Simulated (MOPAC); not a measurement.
# PM6-D3H4 (COSMO dmso) run of C2H6Zn (SMILES C[CH2][ZnH])

Aim: the adiabatic ionisation energy of C2H6Zn at PM6-D3H4 (COSMO dmso), from 2 runs. 

The calculation is run with MOPAC 23.2.5.

5 further runs of the same task are left out: 2 that didn't finish, 3 set aside as unsound or not needed.

**1. The system as given**

C2H6Zn: 9 atoms, total charge 0, spin state singlet. SMILES: `C[CH2][ZnH]`. The shape comes from GFN2-xTB, which is rough for such elements, and wasn't checked as a minimum. The run starts from this shape.

Bond lengths: C1–C2 1.534 Å, C2–Zn3 2.023 Å, C1–H4 1.090 Å, C1–H5 1.092 Å, C1–H6 1.091 Å, C2–H7 1.090 Å, C2–H8 1.090 Å, Zn3–H9 1.551 Å. Some angles: C1–C2–Zn3 107.7°, C1–C2–H7 107.9°, C1–C2–H8 107.9°, Zn3–C2–H7 113.9°, Zn3–C2–H8 113.8°, C2–C1–H4 111.5°, C2–C1–H5 110.5°, C2–C1–H6 111.5°, C2–Zn3–H9 164.6°, H7–C2–H8 105.4°.

**2. A structure relaxation at PM6-D3H4 (COSMO dmso)**

Contents of mol.xyz:

```xyz
9
PM6-D3H4 optimise
C     -0.447180     0.614840    -0.724940
C      0.622930    -0.367690    -0.231740
Zn     0.203970    -0.815770     1.696240
H     -1.446910     0.184880    -0.656470
H     -0.272240     0.877110    -1.770070
H     -0.436330     1.540470    -0.147510
H      1.597590     0.099510    -0.375720
H      0.615120    -1.232420    -0.895700
H     -0.436950    -0.900930     3.105920
```

Contents of c2h6zn.mop:

```
PM6-D3H4 LBFGS CYCLES=200 EPS=46.8 CHARGE=0 AUX(PRECISION=6) T=10M THREADS=1
PM6-D3H4 optimise

C  -0.44718 1  0.61484 1 -0.72494 1
C   0.62293 1 -0.36769 1 -0.23174 1
Zn  0.20397 1 -0.81577 1  1.69624 1
H  -1.44691 1  0.18488 1 -0.65647 1
H  -0.27224 1  0.87711 1 -1.77007 1
H  -0.43633 1  1.54047 1 -0.14751 1
H   1.59759 1  0.09951 1 -0.37572 1
H   0.61512 1 -1.23242 1 -0.89570 1
H  -0.43695 1 -0.90093 1  3.10592 1
```

Launch:

```sh
$ obabel mol.xyz -omop -xk "PM6-D3H4 LBFGS CYCLES=200 EPS=46.8 CHARGE=0 AUX(PRECISION=6) T=10M THREADS=1" -O c2h6zn.mop
$ mopac c2h6zn.mop
```

c2h6zn.out:

```text
MOPAC v23.2.5
PM6-D3H4 CALCULATION RESULTS
[...]
           Empirical Formula: C2 H6 Zn  =     9 atoms
      MOLECULAR POINT GROUP   :   Cs
[...]
 CYCLE:     1 TIME:   0.012 TIME LEFT: 10.00M  GRAD.:   110.287 HEAT:  40.04068
[...]
 CYCLE:    21 TIME:   0.004 TIME LEFT: 10.00M  GRAD.:     0.738 HEAT:  32.76048
[...]
     HERBERTS TEST WAS SATISFIED IN BFGS
     SCF FIELD WAS ACHIEVED
[...]
          FINAL HEAT OF FORMATION =         32.76048 KCAL/MOL =     137.06986 KJ/MOL
          VAN DER WAALS AREA      =         98.46 SQUARE ANGSTROMS
          DIELECTRIC ENERGY       =         -0.13484 EV
          COSMO AREA              =         98.46 SQUARE ANGSTROMS
          COSMO VOLUME            =         75.85 CUBIC ANGSTROMS
          GRADIENT NORM           =          0.73752          =       0.24584 PER ATOM
          IONIZATION POTENTIAL    =          8.488534 EV
          HOMO LUMO ENERGIES (EV) =         -8.489  0.339
          NO. OF FILLED LEVELS    =          8
          MOLECULAR WEIGHT        =         95.4494         POINT GROUP:  Cs
[...]
                             CARTESIAN COORDINATES
   1    C       -0.454922495     0.661488212    -0.820626207
   2    C        0.518289569    -0.319391972    -0.152745375
   3   Zn        0.161490602    -0.781362851     1.691462296
   4    H       -1.492148690     0.256733919    -0.823594105
   5    H       -0.146377206     0.834170967    -1.878244953
   6    H       -0.457564776     1.643196901    -0.294633467
   7    H        1.549114104     0.120060713    -0.231325314
   8    H        0.527157972    -1.258397771    -0.769800476
   9    H       -0.205039080    -1.156498119     3.279517600
           Empirical Formula: C2 H6 Zn  =     9 atoms
      MOLECULAR POINT GROUP   :   Cs
[...]
              NET ATOMIC CHARGES AND DIPOLE CONTRIBUTIONS
  ATOM NO.   TYPE          CHARGE      No. of ELECS.   s-Pop       p-Pop
    1          C          -0.421750        4.4218     1.08607     3.33568
    2          C          -0.498106        4.4981     1.07750     3.42060
    3         Zn           0.284739        1.7153     1.21414     0.50112
    4          H           0.131623        0.8684     0.86838
    5          H           0.123503        0.8765     0.87650
    6          H           0.130928        0.8691     0.86907
    7          H           0.122472        0.8775     0.87753
    8          H           0.123084        0.8769     0.87692
    9          H           0.003507        0.9965     0.99649
 DIPOLE           X         Y         Z       TOTAL
 POINT-CHG.    -0.196    -0.647     1.985     2.097
 HYBRID         0.304     0.168    -0.923     0.986
 SUM            0.108    -0.478     1.062     1.170
[...]
 * JOB ENDED NORMALLY *
[...]
```

Run time: 0.18 s. Hardware: 1 thread of AMD EPYC 7R43 (Zen 3), shared host.

The path in brief:

| step | energy from the first frame kept (eV) | largest force (eV/Å) |
| --- | --- | --- |
| 0 | 0.0000 | 3.3925 |
| 1 | -0.0052 | 3.3488 |
| 2 | -0.2342 | 0.3024 |
| 3 | -0.0052 | 3.3481 |
| 4 | -0.0326 | 3.1281 |
| 5 | -0.2408 | 0.3269 |
| 6 | -0.2458 | 0.1659 |
| 7 | -0.2493 | 0.1765 |
| 8 | -0.2564 | 0.3483 |
| 9 | -0.2675 | 0.4539 |
| 10 | -0.2816 | 0.4377 |
| 11 | -0.2727 | 0.9382 |
| 12 | -0.2992 | 0.2360 |
| 13 | -0.3031 | 0.1759 |
| 14 | -0.3064 | 0.1325 |
| 15 | -0.3090 | 0.3255 |
| 16 | -0.3136 | 0.0847 |
| 17 | -0.3141 | 0.0505 |
| 18 | -0.3148 | 0.0648 |
| 19 | -0.3154 | 0.0763 |
| 20 | -0.3157 | 0.0191 |

After the run. Bond lengths: C1–C2 1.535 Å, C2–Zn3 1.934 Å, C1–H4 1.113 Å, C1–H5 1.115 Å, C1–H6 1.114 Å, C2–H7 1.123 Å, C2–H8 1.124 Å, Zn3–H9 1.672 Å. Some angles: C1–C2–Zn3 116.8°, C1–C2–H7 107.5°, C1–C2–H8 107.5°, Zn3–C2–H7 109.2°, Zn3–C2–H8 109.0°, C2–C1–H4 111.1°, C2–C1–H5 109.6°, C2–C1–H6 111.1°, C2–Zn3–H9 177.8°, H7–C2–H8 106.3°.

**3. The doublet cation at the same level**

Changes to mol.xyz since step 2:

```diff
@@ -1,3 +1,3 @@
 9
-PM6-D3H4 optimise
+C2H6Zn
 C     -0.447180     0.614840    -0.724940
```

Contents of run.mop:

```
PM6-D3H4 UHF CHARGE=1 CYCLES=200 LBFGS EPS=46.8 AUX(PRECISION=9) THREADS=1
C2H6Zn

C  -0.44718 1  0.61484 1 -0.72494 1
C   0.62293 1 -0.36769 1 -0.23174 1
Zn  0.20397 1 -0.81577 1  1.69624 1
H  -1.44691 1  0.18488 1 -0.65647 1
H  -0.27224 1  0.87711 1 -1.77007 1
H  -0.43633 1  1.54047 1 -0.14751 1
H   1.59759 1  0.09951 1 -0.37572 1
H   0.61512 1 -1.23242 1 -0.89570 1
H  -0.43695 1 -0.90093 1  3.10592 1
```

Launch:

```sh
$ obabel mol.xyz -omop -xk "PM6-D3H4 UHF CHARGE=1 CYCLES=200 LBFGS EPS=46.8 AUX(PRECISION=9) THREADS=1" -O run.mop
$ mopac run.mop
```

run.out, cut to the lines that bear on the results:

```text
MOPAC v23.2.5
PM6-D3H4 CALCULATION RESULTS
[...]
           Empirical Formula: C2 H6 Zn  =     9 atoms
      MOLECULAR POINT GROUP   :   Cs
[...]
 CYCLE:     1 TIME:   0.016 TIME LEFT:  2.00D  GRAD.:   132.390 HEAT:  161.6078
[...]
 CYCLE:    21 TIME:   0.008 TIME LEFT:  2.00D  GRAD.:     0.634 HEAT:  144.5192
[...]
     HERBERTS TEST WAS SATISFIED IN BFGS
     SCF FIELD WAS ACHIEVED
[...]
          FINAL HEAT OF FORMATION =        144.19498 KCAL/MOL =     603.31179 KJ/MOL
          VAN DER WAALS AREA      =        101.80 SQUARE ANGSTROMS
          DIELECTRIC ENERGY       =         -3.27433 EV
          COSMO AREA              =        101.80 SQUARE ANGSTROMS
          COSMO VOLUME            =         79.23 CUBIC ANGSTROMS
          GRADIENT NORM           =          1.08150          =       0.36050 PER ATOM
          IONIZATION POTENTIAL    =          9.818788 EV
          ALPHA SOMO LUMO (EV)    =         -9.819  1.382
          BETA  SOMO LUMO (EV)    =        -11.986 -0.996
          NO. OF ALPHA ELECTRONS  =          8
          NO. OF BETA  ELECTRONS  =          7
          MOLECULAR WEIGHT        =         95.4494         POINT GROUP:  Cs
[...]
                             CARTESIAN COORDINATES
   1    C       -0.455371899     0.647221261    -0.790332491
[...]
              NET ATOMIC CHARGES AND DIPOLE CONTRIBUTIONS
  ATOM NO.   TYPE          CHARGE      No. of ELECS.   s-Pop       p-Pop
    1          C          -0.487492        4.4875     1.08907     3.39842
    2          C          -0.229488        4.2295     1.14595     3.08354
    3         Zn           0.672294        1.3277     1.12898     0.19872
    4          H           0.178849        0.8212     0.82115
    5          H           0.194390        0.8056     0.80561
    6          H           0.177796        0.8222     0.82220
    7          H           0.174817        0.8252     0.82518
    8          H           0.174829        0.8252     0.82517
    9          H           0.144006        0.8560     0.85599
 DIPOLE           X         Y         Z       TOTAL
 POINT-CHG.    -0.152    -0.618     1.823     1.931
 HYBRID         1.167    -0.425    -1.027     1.612
 SUM            1.015    -1.043     0.797     1.659
[...]
                    (S**2)  =    0.770485
[...]
 * JOB ENDED NORMALLY *
[...]
```

Wall time 0.18 s (1 thread of AMD EPYC 7R43 (Zen 3), shared host).

The path in brief:

| step | energy from the first frame kept (eV) | largest force (eV/Å) |
| --- | --- | --- |
| 0 | 0.0000 | 3.1616 |
| 1 | -0.0077 | 3.1415 |
| 2 | -0.5768 | 1.1064 |
| 3 | -0.0077 | 3.1531 |
| 4 | -0.5771 | 1.1075 |
| 5 | -0.6419 | 0.7765 |
| 6 | -0.6874 | 0.4950 |
| 7 | -0.7152 | 0.2740 |
| 8 | -0.7400 | 0.3184 |
| 9 | -0.7428 | 0.2403 |
| 10 | -0.7399 | 0.0930 |
| 11 | -0.7396 | 0.0684 |
| 12 | -0.7415 | 0.0611 |
| 13 | -0.7443 | 0.1416 |
| 14 | -0.7454 | 0.0518 |
| 15 | -0.7486 | 0.0541 |
| 16 | -0.7546 | 0.0701 |
| 17 | -0.7416 | 0.0461 |
| 18 | -0.7550 | 0.1060 |
| 19 | -0.7551 | 0.0219 |
| 20 | -0.7410 | 0.0181 |

After the run. Bond lengths: C1–C2 1.478 Å, C2–Zn3 2.352 Å, C1–H4 1.118 Å, C1–H5 1.128 Å, C1–H6 1.118 Å, C2–H7 1.102 Å, C2–H8 1.102 Å, Zn3–H9 1.677 Å. Some angles: C1–C2–Zn3 109.1°, C1–C2–H7 117.5°, C1–C2–H8 117.5°, Zn3–C2–H7 93.6°, Zn3–C2–H8 93.4°, C2–C1–H4 112.5°, C2–C1–H5 107.5°, C2–C1–H6 112.5°, C2–Zn3–H9 150.0°, H7–C2–H8 118.2°.

**4. Outcome**

At PM6-D3H4 (COSMO dmso):

| quantity | value |
| --- | --- |
| singlet C2H6Zn: dipole moment | 1.17 D |
| singlet C2H6Zn: HOMO energy | -8.49 eV |
| singlet C2H6Zn: LUMO energy | 0.34 eV |
| singlet C2H6Zn: HOMO–LUMO gap | 8.83 eV |
| singlet C2H6Zn: heat of formation | 32.8 kcal/mol |
| doublet cation: HOMO energy (over α and β) | -9.82 eV |
| doublet cation: LUMO energy (over α and β) | -1.00 eV |
| doublet cation: heat of formation | 144.2 kcal/mol |
| doublet cation: ⟨S²⟩ | 0.770 |
| adiabatic ionisation energy (to the doublet cation, no zero-point term) | 4.832 eV |

In words: The adiabatic ionisation energy (to the doublet cation, no zero-point term) is 4.83 eV (466 kJ/mol). The optimisation (singlet C2H6Zn) took 20 steps and changed the energy by -0.316 eV. 
